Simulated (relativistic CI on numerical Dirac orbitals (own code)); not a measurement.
# Ions with 96 electrons, Cm to Md⁵⁺: levels along an isoelectronic sequence

Aim: follow the lowest levels of 96-electron ions as the nuclear charge grows, with one list of configurations.

Program: relativistic CI on numerical Dirac orbitals (own code) version 4. Level of theory: Dirac-Coulomb-Breit CI, KLI orbitals optimised for each configuration, model QED (radiative potential, 1s self-energy scaled to tabulated hydrogen-like ionisation energies), valence Slater integrals scaled by 0.9, P86 correlation energy added to each configuration. These are calculated values, not measurements, unless marked.

## 1. What is computed

* electrons: 96
* ions: Cm, Bk⁺, Cf²⁺, Es³⁺, Fm⁴⁺, Md⁵⁺
* configurations: [Rn] 5f10; [Rn] 5f9 7s; [Xe] 4f14 5d10 5f12 6p6; [Xe] 4f14 5d10 5f10 6p6 7s2; [Xe] 4f14 5d10 5f11 6s2 6p5

## 2. Cm (Z = 96)

Settings, as recorded:

```ini
atom Cm  Z=96  charge=0  electrons=96
nucleus A=247  rms_radius_fm=5.8153
hamiltonian dirac-coulomb  breit=on  qed=on  c_scale=1
orbitals kli  potential=per-configuration
slater_scale 0.9
correlation p86
mixing on
configurations
  [Rn] 5f10
  [Rn] 5f9 7s
  [Xe] 4f14 5d10 5f12 6p6
  [Xe] 4f14 5d10 5f10 6p6 7s2
  [Xe] 4f14 5d10 5f11 6s2 6p5
end
```

Run with:

```sh
$ python run_levels.py task.json out
```

One command runs all members of the session, one after another, from task.json.

The program writes no log. Results of the run, from its result record (rounded, main fields):

```text
{
  "status": "converged",
  "levels [i, E_cm, J2, conf, term, w_term, jj, w_jj, g, tau_s]": [
    [0, 0, 16, "5f9 6s2 6p6 7s", "7H*", 0.7683, "5f7/2^3 7s", 0.5355, 1.341, "-"],
    [1, 2283.9669, 14, "5f9 6s2 6p6 7s", "5H*", 0.4747, "5f7/2^3 7s", 0.5302, 1.26, 4.159],
    [2, 5672.8012, 12, "5f9 6s2 6p6 7s", "7H*", 0.3941, "5f7/2^3 7s", 0.3822, 1.347, 1.378],
    [3, 5677.528, 14, "5f9 6s2 6p6 7s", "7H*", 0.587, "5f5/2^5 5f7/2^4 7s", 0.645, 1.298, 0.1651],
    [4, 6319.874, 10, "5f9 6s2 6p6 7s", "7F*", 0.3899, "5f7/2^3 7s", 0.5972, 1.393, "-"],
    [5, 7090.2191, 12, "5f9 6s2 6p6 7s", "7F*", 0.3124, "5f5/2^5 5f7/2^4 7s", 0.6338, 1.312, 0.2393],
    [6, 7380.6067, 10, "5f9 6s2 6p6 7s", "7H*", 0.3812, "5f7/2^3 7s", 0.3775, 1.231, 3.38],
    [7, 7725.3773, 8, "5f9 6s2 6p6 7s", "5F*", 0.2595, "5f7/2^3 7s", 0.5818, 1.242, 11.22],
    [8, 9125.5262, 12, "5f9 6s2 6p6 7s", "5H*", 0.5015, "5f5/2^5 5f7/2^4 7s", 0.5895, 1.278, 0.3547],
    [9, 9802.7363, 8, "5f9 6s2 6p6 7s", "7H*", 0.4777, "5f5/2^5 5f7/2^4 7s", 0.4877, 1.183, 0.7116],
    [10, 10101.423, 10, "5f9 6s2 6p6 7s", "5F*", 0.4516, "5f5/2^5 5f7/2^4 7s", 0.551, 1.285, 0.4227],
    [11, 10561.849, 6, "5f9 6s2 6p6 7s", "7H*", 0.5921, "5f5/2^5 5f7/2^4 7s", 0.4746, 0.8512, 0.7745],
    [12, 10909.062, 10, "5f9 6s2 6p6 7s", "5H*", 0.468, "5f5/2^5 5f7/2^4 7s", 0.5575, 1.213, 0.3655],
    [13, 11007.289, 8, "5f9 6s2 6p6 7s", "5F*", 0.3251, "5f5/2^5 5f7/2^4 7s", 0.6432, 1.312, "-"],
    [14, 11183.425, 4, "5f9 6s2 6p6 7s", "7F*", 0.4275, "5f7/2^3 7s", 0.4863, 1.399, "-"],
    [15, 11324.926, 6, "5f9 6s2 6p6 7s", "7F*", 0.6024, "5f5/2^5 5f7/2^4 7s", 0.459, 1.362, "-"],
    [16, 11508.12, 4, "5f9 6s2 6p6 7s", "7H*", 0.6384, "5f5/2^4 5f7/2^5 7s", 0.344, 0.2124, "-"],
    [17, 11516.617, 2, "5f9 6s2 6p6 7s", "7F*", 0.4214, "5f7/2^3 7s", 0.4959, 1.3, "-"],
    [18, 12519.533, 8, "5f9 6s2 6p6 7s", "5H*", 0.5323, "5f5/2^5 5f7/2^4 7s", 0.424, 1.021, "-"],
    [19, 12914.398, 0, "5f9 6s2 6p6 7s", "7F*", 0.6408, "5f5/2^5 5f7/2^4 7s", 0.6571, "-", "-"],
    "... 20 more rows left out ..."
  ],
  "lines, the strongest and those to the lowest levels [upper, lower, type, S_au, A_per_s, branching]": [
    [1, 0, "M1", 11.22, 0.2404, 1],
    [2, 1, "M1", 8.978, 0.725, 0.999],
    [3, 0, "M1", 18.2, 5.991, 0.9893],
    [4, 2, "M1", 0.05924, 3.935e-05, "-"],
    [5, 1, "M1", 17.95, 4.136, 0.9897],
    [6, 2, "M1", 23.97, 0.2927, 0.9894],
    [8, 1, "M1", 1.573, 1.045, 0.3708],
    [8, 2, "M1", 1.295, 0.1106, 0.03923],
    [10, 2, "M1", 9.748, 2.076, 0.8775],
    [12, 2, "M1", 0.3103, 0.1093, 0.03993]
  ],
  "n_levels_all": 865,
  "total_energy [Ha]": -31256.223766,
  "configurations [conf, odd, states, E_av_cm, breit_Ha, qed_Ha, corr_Ha]": [
    ["5f10 6s2 6p6", 0, 1001, 100208, 43.96, 31.22, -6.947],
    ["5f9 6s2 6p6 7s", 1, 4004, 42065, 43.96, 31.22, -6.943],
    ["5f12 6p6", 0, 91, 988691, 43.94, 31.21, -6.947],
    ["5f10 6p6 7s2", 0, 1001, 899613, 43.94, 31.21, -6.928],
    ["5f11 6s2 6p5", 0, 2184, 302684, 43.95, 31.22, -6.945]
  ],
  "radial 5f10 6s2 6p6 [Ha, bohr]": {"<r^-3>(5f)": 6.5525, "<r^1>(5f)": 1.7828, "<r^2>(5f)": 6.5572, "<r^4>(5f)": 657.97, "<r^6>(5f)": 189360.0, "F2(5f,5f)": 0.27458, "F4(5f,5f)": 0.17445, "F6(5f,5f)": 0.12659, "zeta(5f)": 0.012136}
}
```

It took 1.2 s on 1 thread of AMD EPYC 9R45 (Zen 5), shared host.

## 3. Bk⁺ (Z = 97)

Settings: those of step 2 with these lines changed.

```diff
@@ -1,2 +1,2 @@
-atom Cm  Z=96  charge=0  electrons=96
+atom Bk  Z=97  charge=1  electrons=96
 nucleus A=247  rms_radius_fm=5.8153
```

From the record:

```text
{
  "status": "converged",
  "levels [i, E_cm, J2, conf, term, w_term, jj, w_jj, g, tau_s]": [
    [0, 0, 16, "5f9 6s2 6p6 7s", "7H*", 0.7597, "5f7/2^3 7s", 0.5468, 1.34, "-"],
    [1, 2279.3619, 14, "5f9 6s2 6p6 7s", "5H*", 0.5277, "5f7/2^3 7s", 0.5588, 1.254, 5.247],
    [2, 6835.4675, 14, "5f9 6s2 6p6 7s", "7H*", 0.6468, "5f5/2^5 5f7/2^4 7s", 0.6663, 1.302, 0.08446],
    [3, 6880.27, 12, "5f9 6s2 6p6 7s", "7H*", 0.3504, "5f7/2^3 7s", 0.4028, 1.356, 0.7536],
    [4, 7495.5436, 10, "5f9 6s2 6p6 7s", "7F*", 0.3794, "5f7/2^3 7s", 0.6167, 1.391, "-"],
    [5, 8369.1557, 12, "5f9 6s2 6p6 7s", "5H*", 0.3811, "5f5/2^5 5f7/2^4 7s", 0.6494, 1.286, 0.1135],
    [6, 8714.9349, 10, "5f9 6s2 6p6 7s", "7H*", 0.295, "5f7/2^3 7s", 0.4406, 1.234, 3.516],
    [7, 8942.0745, 8, "5f9 6s2 6p6 7s", "5F*", 0.2791, "5f7/2^3 7s", 0.6282, 1.241, 13.04],
    [8, 10765.131, 12, "5f9 6s2 6p6 7s", "5H*", 0.422, "5f5/2^5 5f7/2^4 7s", 0.5836, 1.295, 0.2281],
    [9, 11888.745, 10, "5f9 6s2 6p6 7s", "5F*", 0.496, "5f5/2^5 5f7/2^4 7s", 0.5852, 1.299, 0.2298],
    [10, 12025.718, 8, "5f9 6s2 6p6 7s", "7H*", 0.4768, "5f5/2^5 5f7/2^4 7s", 0.51, 1.167, 0.311],
    [11, 12770.678, 10, "5f9 6s2 6p6 7s", "5H*", 0.5082, "5f5/2^5 5f7/2^4 7s", 0.5701, 1.195, 0.2023],
    [12, 12993.963, 6, "5f9 6s2 6p6 7s", "7H*", 0.515, "5f5/2^5 5f7/2^4 7s", 0.5371, 0.8989, "-"],
    [13, 13128.677, 8, "5f9 6s2 6p6 7s", "7F*", 0.3291, "5f5/2^5 5f7/2^4 7s", 0.6702, 1.328, "-"],
    "... 26 more rows left out ..."
  ],
  "n_levels_all": 865,
  "total_energy [Ha]": -32112.286569,
  "configurations [conf, odd, states, E_av_cm, breit_Ha, qed_Ha, corr_Ha]": [
    ["5f10 6s2 6p6", 0, 1001, 73640.2, 45.69, 32.52, -7.022],
    ["5f9 6s2 6p6 7s", 1, 4004, 49291, 45.69, 32.53, -6.999],
    ["5f12 6p6", 0, 91, 988713, 45.67, 32.51, -7.019],
    ["5f10 6p6 7s2", 0, 1001, 972779, 45.68, 32.51, -6.98],
    ["5f11 6s2 6p5", 0, 2184, 276973, 45.68, 32.52, -7.021]
  ]
}
```

It took 0.7 s on 1 thread of AMD EPYC 9R45 (Zen 5), shared host.

## 4. Cf²⁺ (Z = 98)

Settings: those of step 3 with these lines changed.

```diff
@@ -1,3 +1,3 @@
-atom Bk  Z=97  charge=1  electrons=96
-nucleus A=247  rms_radius_fm=5.8153
+atom Cf  Z=98  charge=2  electrons=96
+nucleus A=251  rms_radius_fm=5.8435
 hamiltonian dirac-coulomb  breit=on  qed=on  c_scale=1
```

From the record:

```text
{
  "status": "converged",
  "levels [i, E_cm, J2, conf, term, w_term, jj, w_jj, g, tau_s]": [
    [0, 0, 16, "5f10 6s2 6p6", "5I", 0.7852, "5f7/2^4", 0.7817, 1.22, "-"],
    [1, 8842.6104, 14, "5f10 6s2 6p6", "5I", 0.9011, "5f5/2^5 5f7/2^5", 0.8691, 1.162, 0.03534],
    [2, 10479.175, 10, "5f10 6s2 6p6", "3G", 0.4061, "5f7/2^4", 0.8385, 1.199, "-"],
    [3, 12101.799, 12, "5f10 6s2 6p6", "5I", 0.6172, "5f7/2^4", 0.3659, 1.104, 0.6002],
    [4, 12782.284, 4, "5f10 6s2 6p6", "3D", 0.3003, "5f7/2^4", 0.9261, 1.263, "-"],
    [5, 15569.013, 16, "5f9 6s2 6p6 7s", "7H*", 0.7363, "5f7/2^3 7s", 0.5742, 1.336, "-"],
    [6, 16667.531, 10, "5f10 6s2 6p6", "5I", 0.532, "5f5/2^5 5f7/2^5", 0.7012, 1.057, 0.1149],
    [7, 16672.353, 8, "5f10 6s2 6p6", "5I", 0.3213, "5f7/2^4", 0.4607, 0.9174, 1.483],
    [8, 17297.684, 8, "5f10 6s2 6p6", "5F", 0.4897, "5f5/2^5 5f7/2^5", 0.4922, 1.152, 0.1688],
    [9, 17863.443, 16, "5f10 6s2 6p6", "3K", 0.4324, "5f5/2^5 5f7/2^5", 0.6616, 1.096, 0.02507],
    [10, 18079.697, 14, "5f9 6s2 6p6 7s", "5H*", 0.5251, "5f7/2^3 7s", 0.5929, 1.248, 4.234],
    [11, 20076.192, 12, "5f10 6s2 6p6", "5G", 0.6267, "5f5/2^5 5f7/2^5", 0.3892, 1.247, 0.0372],
    [12, 20306.6, 4, "5f10 6s2 6p6", "5S", 0.5263, "5f5/2^5 5f7/2^5", 0.685, 1.59, 0.1427],
    [13, 20853.536, 6, "5f10 6s2 6p6", "5F", 0.6681, "5f5/2^5 5f7/2^5", 0.8665, 1.243, 0.1156],
    "... 26 more rows left out ..."
  ],
  "n_levels_all": 865,
  "total_energy [Ha]": -32984.646589,
  "configurations [conf, odd, states, E_av_cm, breit_Ha, qed_Ha, corr_Ha]": [
    ["5f10 6s2 6p6", 0, 1001, 44609.1, 47.48, 33.86, -7.075],
    ["5f9 6s2 6p6 7s", 1, 4004, 71470.9, 47.48, 33.87, -7.046],
    ["5f12 6p6", 0, 91, 982159, 47.46, 33.85, -7.074],
    ["5f10 6p6 7s2", 0, 1001, 1.0652e+06, 47.47, 33.85, -7.028],
    ["5f11 6s2 6p5", 0, 2184, 240683, 47.47, 33.86, -7.077]
  ]
}
```

It took 0.67 s on 1 thread of AMD EPYC 9R45 (Zen 5), shared host.

## 5. Es³⁺ (Z = 99)

Settings: those of step 4 with these lines changed.

```diff
@@ -1,3 +1,3 @@
-atom Cf  Z=98  charge=2  electrons=96
-nucleus A=251  rms_radius_fm=5.8435
+atom Es  Z=99  charge=3  electrons=96
+nucleus A=252  rms_radius_fm=5.8505
 hamiltonian dirac-coulomb  breit=on  qed=on  c_scale=1
```

From the record:

```text
{
  "status": "converged",
  "levels [i, E_cm, J2, conf, term, w_term, jj, w_jj, g, tau_s]": [
    [0, 0, 16, "5f10 6s2 6p6", "5I", 0.768, "5f7/2^4", 0.7989, 1.217, "-"],
    [1, 10602.375, 14, "5f10 6s2 6p6", "5I", 0.8929, "5f5/2^5 5f7/2^5", 0.8779, 1.161, 0.02071],
    [2, 11457.854, 10, "5f10 6s2 6p6", "3G", 0.4196, "5f7/2^4", 0.8555, 1.202, "-"],
    [3, 13898.01, 4, "5f10 6s2 6p6", "3D", 0.3016, "5f7/2^4", 0.9338, 1.253, "-"],
    [4, 13947.124, 12, "5f10 6s2 6p6", "5I", 0.5527, "5f7/2^4", 0.4211, 1.112, 0.597],
    [5, 18783.017, 8, "5f10 6s2 6p6", "5F", 0.3246, "5f7/2^4", 0.5969, 1.104, 151.5],
    [6, 19413.725, 10, "5f10 6s2 6p6", "5I", 0.5027, "5f5/2^5 5f7/2^5", 0.7316, 1.062, 0.06409],
    [7, 19607.393, 8, "5f10 6s2 6p6", "5F", 0.2578, "5f5/2^5 5f7/2^5", 0.4974, 0.9915, 0.1039],
    [8, 20265.973, 16, "5f10 6s2 6p6", "3K", 0.4059, "5f5/2^5 5f7/2^5", 0.6879, 1.096, 0.01598],
    [9, 22713.929, 12, "5f10 6s2 6p6", "5G", 0.6265, "5f5/2^5 5f7/2^5", 0.4287, 1.244, 0.02504],
    [10, 23005.334, 4, "5f10 6s2 6p6", "5S", 0.5142, "5f5/2^5 5f7/2^5", 0.6798, 1.584, 0.08587],
    [11, 23657.211, 8, "5f10 6s2 6p6", "3G", 0.3021, "5f5/2^5 5f7/2^5", 0.6108, 1.14, 0.0361],
    [12, 23757.029, 6, "5f10 6s2 6p6", "5F", 0.6476, "5f5/2^5 5f7/2^5", 0.8788, 1.242, 0.06406],
    [13, 24334.75, 2, "5f10 6s2 6p6", "3D", 0.4606, "5f5/2^5 5f7/2^5", 0.9254, 0.4063, 0.03324],
    "... 26 more rows left out ..."
  ],
  "n_levels_all": 865,
  "total_energy [Ha]": -33874.042318,
  "configurations [conf, odd, states, E_av_cm, breit_Ha, qed_Ha, corr_Ha]": [
    ["5f10 6s2 6p6", 0, 1001, 50246.5, 49.32, 35.25, -7.122],
    ["5f9 6s2 6p6 7s", 1, 4004, 137312, 49.33, 35.25, -7.09],
    ["5f12 6p6", 0, 91, 1.00465e+06, 49.3, 35.23, -7.122],
    ["5f10 6p6 7s2", 0, 1001, 1.20347e+06, 49.31, 35.24, -7.071],
    ["5f11 6s2 6p5", 0, 2184, 233083, 49.32, 35.25, -7.125]
  ]
}
```

Wall time 0.64 s (1 thread of AMD EPYC 9R45 (Zen 5), shared host).

## 6. Fm⁴⁺ (Z = 100)

Settings: those of step 5 with these lines changed.

```diff
@@ -1,3 +1,3 @@
-atom Es  Z=99  charge=3  electrons=96
-nucleus A=252  rms_radius_fm=5.8505
+atom Fm  Z=100  charge=4  electrons=96
+nucleus A=257  rms_radius_fm=5.8852
 hamiltonian dirac-coulomb  breit=on  qed=on  c_scale=1
```

From the record:

```text
{
  "status": "converged",
  "levels [i, E_cm, J2, conf, term, w_term, jj, w_jj, g, tau_s]": [
    [0, 0, 16, "5f10 6s2 6p6", "5I", 0.7496, "5f7/2^4", 0.8162, 1.214, "-"],
    [1, 12257.641, 10, "5f10 6s2 6p6", "3G", 0.4308, "5f7/2^4", 0.8697, 1.202, "-"],
    [2, 12498.214, 14, "5f10 6s2 6p6", "5I", 0.8838, "5f5/2^5 5f7/2^5", 0.887, 1.159, 0.01279],
    [3, 14794.157, 4, "5f10 6s2 6p6", "3D", 0.3032, "5f7/2^4", 0.9401, 1.243, "-"],
    [4, 15697.94, 12, "5f10 6s2 6p6", "5I", 0.4843, "5f7/2^4", 0.4803, 1.121, 0.7081],
    [5, 20586.666, 8, "5f10 6s2 6p6", "5F", 0.3884, "5f7/2^4", 0.6587, 1.185, 6.231],
    [6, 21820.454, 8, "5f10 6s2 6p6", "5I", 0.2623, "5f5/2^5 5f7/2^5", 0.432, 0.9445, 0.08674],
    [7, 22215.57, 10, "5f10 6s2 6p6", "5I", 0.4685, "5f5/2^5 5f7/2^5", 0.7612, 1.069, 0.03714],
    [8, 22660.398, 16, "5f10 6s2 6p6", "3K", 0.3788, "5f5/2^5 5f7/2^5", 0.7142, 1.096, 0.01065],
    [9, 25373.667, 12, "5f10 6s2 6p6", "5G", 0.6176, "5f5/2^5 5f7/2^5", 0.4747, 1.239, 0.01764],
    [10, 25624.136, 4, "5f10 6s2 6p6", "5S", 0.4967, "5f5/2^5 5f7/2^5", 0.6656, 1.573, 0.05575],
    [11, 25992.359, 8, "5f10 6s2 6p6", "3G", 0.3084, "5f5/2^5 5f7/2^5", 0.6721, 1.132, 0.02038],
    [12, 26625.325, 6, "5f10 6s2 6p6", "5F", 0.6261, "5f5/2^5 5f7/2^5", 0.8903, 1.241, 0.03725],
    [13, 27187.137, 2, "5f10 6s2 6p6", "3D", 0.4695, "5f5/2^5 5f7/2^5", 0.9329, 0.4234, 0.02006],
    "... 26 more rows left out ..."
  ],
  "n_levels_all": 865,
  "total_energy [Ha]": -34780.18637,
  "configurations [conf, odd, states, E_av_cm, breit_Ha, qed_Ha, corr_Ha]": [
    ["5f10 6s2 6p6", 0, 1001, 55795.1, 51.23, 36.67, -7.165],
    ["5f9 6s2 6p6 7s", 1, 4004, 209890, 51.24, 36.68, -7.131],
    ["5f12 6p6", 0, 91, 1.02174e+06, 51.21, 36.65, -7.167],
    ["5f10 6p6 7s2", 0, 1001, 1.34993e+06, 51.22, 36.66, -7.112],
    ["5f11 6s2 6p5", 0, 2184, 220625, 51.22, 36.67, -7.17]
  ]
}
```

Wall time 0.6 s (1 thread of AMD EPYC 9R45 (Zen 5), shared host).

## 7. Md⁵⁺ (Z = 101)

Settings: those of step 6 with these lines changed.

```diff
@@ -1,3 +1,3 @@
-atom Fm  Z=100  charge=4  electrons=96
-nucleus A=257  rms_radius_fm=5.8852
+atom Md  Z=101  charge=5  electrons=96
+nucleus A=258  rms_radius_fm=5.8921
 hamiltonian dirac-coulomb  breit=on  qed=on  c_scale=1
```

From the record:

```text
{
  "status": "converged",
  "levels [i, E_cm, J2, conf, term, w_term, jj, w_jj, g, tau_s]": [
    [0, 0, 16, "5f10 6s2 6p6", "5I", 0.7308, "5f7/2^4", 0.8327, 1.211, "-"],
    [1, 12899.086, 10, "5f10 6s2 6p6", "3G", 0.4396, "5f7/2^4", 0.8806, 1.202, "-"],
    [2, 14544.076, 14, "5f10 6s2 6p6", "5I", 0.8742, "5f5/2^5 5f7/2^5", 0.8958, 1.158, 0.008209],
    [3, 15503.283, 4, "5f10 6s2 6p6", "3D", 0.3051, "5f7/2^4", 0.9442, 1.233, "-"],
    [4, 17340.693, 12, "5f10 6s2 6p6", "5I", 0.4174, "5f7/2^4", 0.5386, 1.13, 0.9599],
    [5, 22168.009, 8, "5f10 6s2 6p6", "5F", 0.392, "5f7/2^4", 0.6982, 1.215, 2.332],
    [6, 23799.002, 8, "5f10 6s2 6p6", "3H", 0.2545, "5f7/2^4", 0.5393, 0.9549, 0.09118],
    [7, 25090.995, 10, "5f10 6s2 6p6", "5I", 0.4331, "5f5/2^5 5f7/2^5", 0.7881, 1.077, 0.02222],
    [8, 25096.631, 16, "5f10 6s2 6p6", "3K", 0.3523, "5f5/2^5 5f7/2^5", 0.7393, 1.096, 0.00734],
    [9, 28115.146, 12, "5f10 6s2 6p6", "5G", 0.602, "5f5/2^5 5f7/2^5", 0.525, 1.234, 0.01287],
    [10, 28178.791, 4, "5f10 6s2 6p6", "5S", 0.4717, "5f5/2^5 5f7/2^5", 0.638, 1.556, 0.03925],
    [11, 28339.636, 8, "5f10 6s2 6p6", "3G", 0.3193, "5f5/2^5 5f7/2^5", 0.7485, 1.116, 0.01184],
    [12, 29492.477, 6, "5f10 6s2 6p6", "5F", 0.6039, "5f5/2^5 5f7/2^5", 0.8997, 1.241, 0.02253],
    [13, 29993.392, 2, "5f10 6s2 6p6", "3D", 0.4772, "5f5/2^5 5f7/2^5", 0.9378, 0.4395, 0.01265],
    "... 26 more rows left out ..."
  ],
  "n_levels_all": 865,
  "total_energy [Ha]": -35703.877936,
  "configurations [conf, odd, states, E_av_cm, breit_Ha, qed_Ha, corr_Ha]": [
    ["5f10 6s2 6p6", 0, 1001, 61385.4, 53.2, 38.14, -7.205],
    ["5f9 6s2 6p6 7s", 1, 4004, 288276, 53.21, 38.15, -7.169],
    ["5f12 6p6", 0, 91, 1.03417e+06, 53.18, 38.12, -7.208],
    ["5f10 6p6 7s2", 0, 1001, 1.50353e+06, 53.19, 38.13, -7.151],
    ["5f11 6s2 6p5", 0, 2184, 204166, 53.19, 38.14, -7.211]
  ]
}
```

Wall time 0.65 s (1 thread of AMD EPYC 9R45 (Zen 5), shared host).

## 8. Along the sequence

```
 ion         lowest level  LS (%)  jj (%)  excitation 1 (cm⁻¹)  excitation 2 (cm⁻¹)  excitation 3 (cm⁻¹)
  Cm  5f9 6s2 6p6 7s 7H°8      77      54               2284.0               5672.8               5677.5
 Bk⁺  5f9 6s2 6p6 7s 7H°8      76      55               2279.4               6835.5               6880.3
Cf²⁺     5f10 6s2 6p6 5I8      79      78               8842.6              10479.2              12101.8
Es³⁺     5f10 6s2 6p6 5I8      77      80              10602.4              11457.9              13898.0
Fm⁴⁺     5f10 6s2 6p6 5I8      75      82              12257.6              12498.2              14794.2
Md⁵⁺     5f10 6s2 6p6 5I8      73      83              12899.1              14544.1              15503.3
```

## 9. Outcome

```
                        quantity                value
         lowest level, first ion  5f9 6s2 6p6 7s 7H°8
          lowest level, last ion     5f10 6s2 6p6 5I8
     changes of the lowest level              at Cf²⁺
mean jj purity of the low levels           54 to 76 %
```

What this shows: The lowest level changes from 5f9 6s2 6p6 7s 7H°8 to 5f10 6s2 6p6 5I8 at Cf²⁺. Only the listed configurations are in the model, so lower levels can be missing. The near-neutral members are the least reliable. For Cm NIST tabulates another ground level.
